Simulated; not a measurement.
Born–Oppenheimer molecular dynamics of a periodic cell of 14 atoms, Sr4HCl5F4 (surface SrClF(110), adsorbate HCl). It starts from a partly relaxed structure (largest force component 0.07 eV/Å).

Level of theory: DFT PBE-D3(BJ), scalar-relativistic, plane waves, PAW. Settings: accuracy low, cutoff 420 eV, k mesh 2x2x1, fermi-dirac smearing 0.02 eV, no spin polarisation.

* ensemble: NVE (velocity Verlet)
* time step: 0.5 fs
* steps asked: 170
* starting velocities drawn for: 600 K
* atoms held: 5 to 6
* seed: 786419

Frames 5 fs apart, positions in Å, forces in eV/Å.

Velocities at 15.0 fs (Å/ps):

```
Sr -4.37 2.73 0.66
Sr -0.82 -3.67 0.73
Cl -1.38 -3.89 -6.51
Cl 1.21 2.68 6.45
F 0.00 0.00 0.00
F 0.00 0.00 0.00
Sr 0.41 -0.50 2.23
Sr 1.23 1.43 1.19
Cl 5.30 -4.51 4.09
Cl 0.30 0.64 -0.66
F -1.34 -1.35 4.47
F -8.13 -6.75 1.11
Cl -2.83 -3.48 -2.24
H -1.59 -13.22 8.24
```

```xyz
14
Lattice="5.8402 0.0000 0.0000 0.0000 6.9766 0.0000 0.0000 0.0000 17.3801" Properties=species:S:1:pos:R:3:forces:R:3 time_fs=15.0 energy_less_start_eV=0.178 T=485
Sr 4.314 1.327 2.154 0.39 -0.44 -0.27
Sr 1.452 5.630 2.152 -0.03 0.39 -0.21
Cl 1.445 2.567 2.344 0.06 0.05 0.36
Cl 4.405 4.377 2.558 -0.07 -0.33 -0.44
F 2.920 0.000 1.000 -0.09 -0.17 0.14
F 0.000 0.000 1.000 -0.15 0.04 0.38
Sr 1.496 1.646 5.061 -0.06 -0.03 -0.28
Sr 4.415 5.332 5.054 -0.14 -0.02 0.50
Cl 4.493 2.257 5.893 -0.19 0.06 -0.09
Cl 1.462 4.610 5.760 0.04 -0.20 0.04
F 5.838 -0.035 4.103 0.02 0.28 -0.18
F 2.802 -0.118 4.025 0.30 0.34 -0.01
Cl 3.507 6.179 7.975 -0.25 -0.17 -0.02
H 4.402 6.884 8.570 0.19 0.19 0.06
14
Lattice="5.8402 0.0000 0.0000 0.0000 6.9766 0.0000 0.0000 0.0000 17.3801" Properties=species:S:1:pos:R:3:forces:R:3 time_fs=20.0 energy_less_start_eV=0.285 T=416
Sr 4.293 1.340 2.156 0.49 -0.54 -0.35
Sr 1.448 5.612 2.156 -0.04 0.50 -0.27
Cl 1.438 2.548 2.313 0.07 0.09 0.45
Cl 4.411 4.389 2.589 -0.09 -0.42 -0.58
F 2.920 0.000 1.000 -0.12 -0.22 0.18
F 0.000 0.000 1.000 -0.19 0.04 0.46
Sr 1.498 1.644 5.072 -0.08 -0.04 -0.34
Sr 4.421 5.339 5.060 -0.19 -0.01 0.65
Cl 4.519 2.235 5.913 -0.24 0.08 -0.10
Cl 1.464 4.613 5.757 0.04 -0.26 0.06
F 5.831 -0.040 4.124 0.03 0.35 -0.23
F 2.764 -0.149 4.031 0.39 0.43 -0.01
Cl 3.492 6.161 7.964 0.10 0.10 0.26
H 4.404 6.832 8.611 -0.17 -0.08 -0.19
14
Lattice="5.8402 0.0000 0.0000 0.0000 6.9766 0.0000 0.0000 0.0000 17.3801" Properties=species:S:1:pos:R:3:forces:R:3 time_fs=25.0 energy_less_start_eV=0.394 T=346
Sr 4.273 1.351 2.158 0.58 -0.63 -0.41
Sr 1.443 5.596 2.158 -0.04 0.59 -0.32
Cl 1.432 2.530 2.285 0.08 0.14 0.52
Cl 4.416 4.399 2.616 -0.11 -0.50 -0.70
F 2.920 0.000 1.000 -0.14 -0.27 0.21
F 0.000 0.000 1.000 -0.22 0.03 0.53
Sr 1.499 1.641 5.081 -0.09 -0.06 -0.39
Sr 4.426 5.346 5.069 -0.23 -0.01 0.76
Cl 4.543 2.213 5.933 -0.30 0.10 -0.10
Cl 1.466 4.614 5.755 0.04 -0.31 0.07
F 5.825 -0.041 4.143 0.03 0.40 -0.27
F 2.730 -0.175 4.036 0.47 0.50 0.00
Cl 3.478 6.144 7.955 -0.21 -0.12 0.07
H 4.385 6.773 8.619 0.13 0.14 0.03
14
Lattice="5.8402 0.0000 0.0000 0.0000 6.9766 0.0000 0.0000 0.0000 17.3801" Properties=species:S:1:pos:R:3:forces:R:3 time_fs=30.0 energy_less_start_eV=0.494 T=281
Sr 4.254 1.361 2.159 0.66 -0.69 -0.45
Sr 1.439 5.581 2.160 -0.04 0.67 -0.37
Cl 1.426 2.512 2.260 0.08 0.19 0.57
Cl 4.420 4.404 2.638 -0.13 -0.55 -0.76
F 2.920 0.000 1.000 -0.17 -0.32 0.23
F 0.000 0.000 1.000 -0.24 0.01 0.58
Sr 1.501 1.638 5.090 -0.09 -0.07 -0.43
Sr 4.431 5.353 5.080 -0.26 0.01 0.82
Cl 4.565 2.192 5.952 -0.35 0.12 -0.09
Cl 1.468 4.612 5.752 0.03 -0.35 0.08
F 5.819 -0.036 4.157 0.03 0.41 -0.29
F 2.702 -0.195 4.042 0.54 0.54 0.00
Cl 3.462 6.126 7.946 -0.03 0.00 0.22
H 4.384 6.738 8.623 -0.05 0.02 -0.10
14
Lattice="5.8402 0.0000 0.0000 0.0000 6.9766 0.0000 0.0000 0.0000 17.3801" Properties=species:S:1:pos:R:3:forces:R:3 time_fs=35.0 energy_less_start_eV=0.574 T=230
Sr 4.238 1.369 2.159 0.73 -0.73 -0.47
Sr 1.435 5.568 2.161 -0.04 0.74 -0.41
Cl 1.421 2.496 2.239 0.08 0.24 0.61
Cl 4.424 4.407 2.654 -0.14 -0.57 -0.77
F 2.920 0.000 1.000 -0.19 -0.37 0.24
F 0.000 0.000 1.000 -0.26 -0.01 0.62
Sr 1.502 1.635 5.098 -0.09 -0.07 -0.46
Sr 4.435 5.360 5.092 -0.27 0.02 0.79
Cl 4.585 2.172 5.970 -0.39 0.15 -0.08
Cl 1.470 4.608 5.750 0.02 -0.37 0.08
F 5.814 -0.026 4.169 0.02 0.38 -0.30
F 2.682 -0.208 4.047 0.60 0.56 0.00
Cl 3.446 6.107 7.938 -0.03 0.00 0.23
H 4.378 6.713 8.608 -0.04 0.03 -0.09
14
Lattice="5.8402 0.0000 0.0000 0.0000 6.9766 0.0000 0.0000 0.0000 17.3801" Properties=species:S:1:pos:R:3:forces:R:3 time_fs=40.0 energy_less_start_eV=0.629 T=195
Sr 4.223 1.375 2.157 0.80 -0.75 -0.48
Sr 1.430 5.557 2.160 -0.03 0.79 -0.43
Cl 1.417 2.481 2.223 0.08 0.29 0.64
Cl 4.427 4.405 2.666 -0.15 -0.56 -0.73
F 2.920 0.000 1.000 -0.22 -0.42 0.24
F 0.000 0.000 1.000 -0.27 -0.04 0.64
Sr 1.503 1.632 5.104 -0.09 -0.07 -0.49
Sr 4.439 5.367 5.107 -0.26 0.04 0.70
Cl 4.602 2.152 5.987 -0.43 0.17 -0.05
Cl 1.473 4.602 5.749 0.00 -0.38 0.08
F 5.809 -0.011 4.176 -0.01 0.31 -0.30
F 2.669 -0.214 4.052 0.63 0.55 0.00
Cl 3.430 6.089 7.932 -0.18 -0.09 0.13
H 4.367 6.699 8.575 0.11 0.14 0.04
14
Lattice="5.8402 0.0000 0.0000 0.0000 6.9766 0.0000 0.0000 0.0000 17.3801" Properties=species:S:1:pos:R:3:forces:R:3 time_fs=45.0 energy_less_start_eV=0.657 T=176
Sr 4.211 1.379 2.154 0.86 -0.75 -0.47
Sr 1.425 5.548 2.159 -0.01 0.83 -0.45
Cl 1.413 2.468 2.211 0.08 0.34 0.66
Cl 4.428 4.399 2.672 -0.16 -0.51 -0.63
F 2.920 0.000 1.000 -0.26 -0.47 0.23
F 0.000 0.000 1.000 -0.27 -0.06 0.65
Sr 1.504 1.629 5.109 -0.08 -0.06 -0.51
Sr 4.441 5.375 5.124 -0.24 0.05 0.55
Cl 4.616 2.135 6.005 -0.46 0.19 -0.01
Cl 1.475 4.593 5.749 -0.01 -0.36 0.07
F 5.803 0.007 4.179 -0.04 0.22 -0.29
F 2.663 -0.213 4.058 0.65 0.51 0.00
Cl 3.413 6.071 7.927 0.14 0.13 0.34
H 4.368 6.711 8.544 -0.21 -0.06 -0.15
14
Lattice="5.8402 0.0000 0.0000 0.0000 6.9766 0.0000 0.0000 0.0000 17.3801" Properties=species:S:1:pos:R:3:forces:R:3 time_fs=50.0 energy_less_start_eV=0.662 T=173
Sr 4.201 1.380 2.150 0.92 -0.74 -0.43
Sr 1.421 5.542 2.156 0.00 0.86 -0.45
Cl 1.409 2.458 2.203 0.08 0.38 0.67
Cl 4.429 4.390 2.675 -0.16 -0.44 -0.50
F 2.920 0.000 1.000 -0.29 -0.53 0.21
F 0.000 0.000 1.000 -0.28 -0.08 0.65
Sr 1.504 1.625 5.112 -0.07 -0.04 -0.53
Sr 4.443 5.382 5.143 -0.21 0.07 0.34
Cl 4.627 2.118 6.022 -0.49 0.20 0.03
Cl 1.478 4.582 5.748 -0.02 -0.33 0.05
F 5.798 0.028 4.179 -0.06 0.10 -0.27
F 2.667 -0.205 4.063 0.64 0.45 0.00
Cl 3.396 6.053 7.924 -0.21 -0.10 0.12
H 4.340 6.722 8.489 0.16 0.20 0.10
14
Lattice="5.8402 0.0000 0.0000 0.0000 6.9766 0.0000 0.0000 0.0000 17.3801" Properties=species:S:1:pos:R:3:forces:R:3 time_fs=55.0 energy_less_start_eV=0.650 T=181
Sr 4.194 1.380 2.144 0.97 -0.71 -0.39
Sr 1.416 5.538 2.152 0.02 0.88 -0.44
Cl 1.406 2.450 2.200 0.08 0.41 0.67
Cl 4.428 4.378 2.674 -0.16 -0.36 -0.35
F 2.920 0.000 1.000 -0.34 -0.58 0.18
F 0.000 0.000 1.000 -0.28 -0.10 0.64
Sr 1.505 1.622 5.114 -0.06 -0.01 -0.53
Sr 4.445 5.389 5.162 -0.18 0.07 0.13
Cl 4.635 2.102 6.039 -0.50 0.21 0.08
Cl 1.480 4.568 5.749 -0.03 -0.29 0.03
F 5.791 0.051 4.176 -0.08 -0.03 -0.25
F 2.678 -0.192 4.069 0.61 0.38 -0.01
Cl 3.379 6.035 7.923 0.17 0.21 0.34
H 4.327 6.765 8.443 -0.22 -0.08 -0.10
14
Lattice="5.8402 0.0000 0.0000 0.0000 6.9766 0.0000 0.0000 0.0000 17.3801" Properties=species:S:1:pos:R:3:forces:R:3 time_fs=60.0 energy_less_start_eV=0.624 T=198
Sr 4.189 1.378 2.138 1.01 -0.67 -0.32
Sr 1.411 5.536 2.147 0.04 0.87 -0.42
Cl 1.404 2.445 2.201 0.08 0.43 0.66
Cl 4.426 4.364 2.670 -0.16 -0.26 -0.20
F 2.920 0.000 1.000 -0.38 -0.64 0.14
F 0.000 0.000 1.000 -0.27 -0.12 0.62
Sr 1.505 1.618 5.115 -0.06 0.02 -0.54
Sr 4.446 5.397 5.181 -0.14 0.08 -0.10
Cl 4.639 2.088 6.057 -0.51 0.21 0.12
Cl 1.482 4.552 5.749 -0.04 -0.24 0.00
F 5.784 0.073 4.169 -0.08 -0.15 -0.22
F 2.697 -0.174 4.074 0.56 0.30 -0.01
Cl 3.362 6.018 7.923 -0.06 0.05 0.22
H 4.280 6.803 8.385 0.03 0.12 0.05
14
Lattice="5.8402 0.0000 0.0000 0.0000 6.9766 0.0000 0.0000 0.0000 17.3801" Properties=species:S:1:pos:R:3:forces:R:3 time_fs=65.0 energy_less_start_eV=0.590 T=220
Sr 4.187 1.374 2.130 1.04 -0.61 -0.25
Sr 1.407 5.537 2.140 0.06 0.85 -0.39
Cl 1.402 2.443 2.207 0.09 0.43 0.63
Cl 4.423 4.348 2.665 -0.16 -0.16 -0.06
F 2.920 0.000 1.000 -0.43 -0.69 0.09
F 0.000 0.000 1.000 -0.27 -0.13 0.58
Sr 1.505 1.615 5.114 -0.06 0.05 -0.53
Sr 4.446 5.405 5.201 -0.11 0.07 -0.30
Cl 4.640 2.076 6.076 -0.50 0.19 0.17
Cl 1.484 4.535 5.749 -0.05 -0.18 -0.04
F 5.775 0.093 4.160 -0.06 -0.25 -0.19
F 2.723 -0.152 4.079 0.49 0.21 -0.01
Cl 3.345 6.001 7.925 0.05 0.19 0.29
H 4.230 6.862 8.332 -0.08 0.02 0.00
14
Lattice="5.8402 0.0000 0.0000 0.0000 6.9766 0.0000 0.0000 0.0000 17.3801" Properties=species:S:1:pos:R:3:forces:R:3 time_fs=70.0 energy_less_start_eV=0.552 T=244
Sr 4.188 1.368 2.122 1.06 -0.53 -0.16
Sr 1.402 5.540 2.133 0.07 0.81 -0.35
Cl 1.401 2.444 2.217 0.09 0.43 0.60
Cl 4.420 4.330 2.660 -0.16 -0.07 0.06
F 2.920 0.000 1.000 -0.48 -0.74 0.04
F 0.000 0.000 1.000 -0.27 -0.14 0.54
Sr 1.505 1.611 5.112 -0.07 0.08 -0.52
Sr 4.446 5.413 5.220 -0.08 0.06 -0.47
Cl 4.638 2.064 6.096 -0.48 0.17 0.21
Cl 1.485 4.517 5.749 -0.06 -0.12 -0.07
F 5.766 0.110 4.148 -0.02 -0.33 -0.16
F 2.755 -0.127 4.084 0.40 0.13 -0.02
Cl 3.328 5.986 7.929 0.14 0.33 0.34
H 4.163 6.926 8.280 -0.14 -0.08 -0.03
```

Of the whole run (85 fs, mean temperature of the second half 226 K): The conserved energy stayed within 0.0046 meV per atom of its start (net change 0.0027 meV per atom), so the integration is sound. A run of 0.085 ps of so small a system gives no equilibrium averages. Limits of this set-up: coarse k mesh, thin slab, slab without dipole correction, low accuracy level.

The run took 15 min on 1 thread of Arm Neoverse V1, on a shared host, peak memory 0.84 GiB.
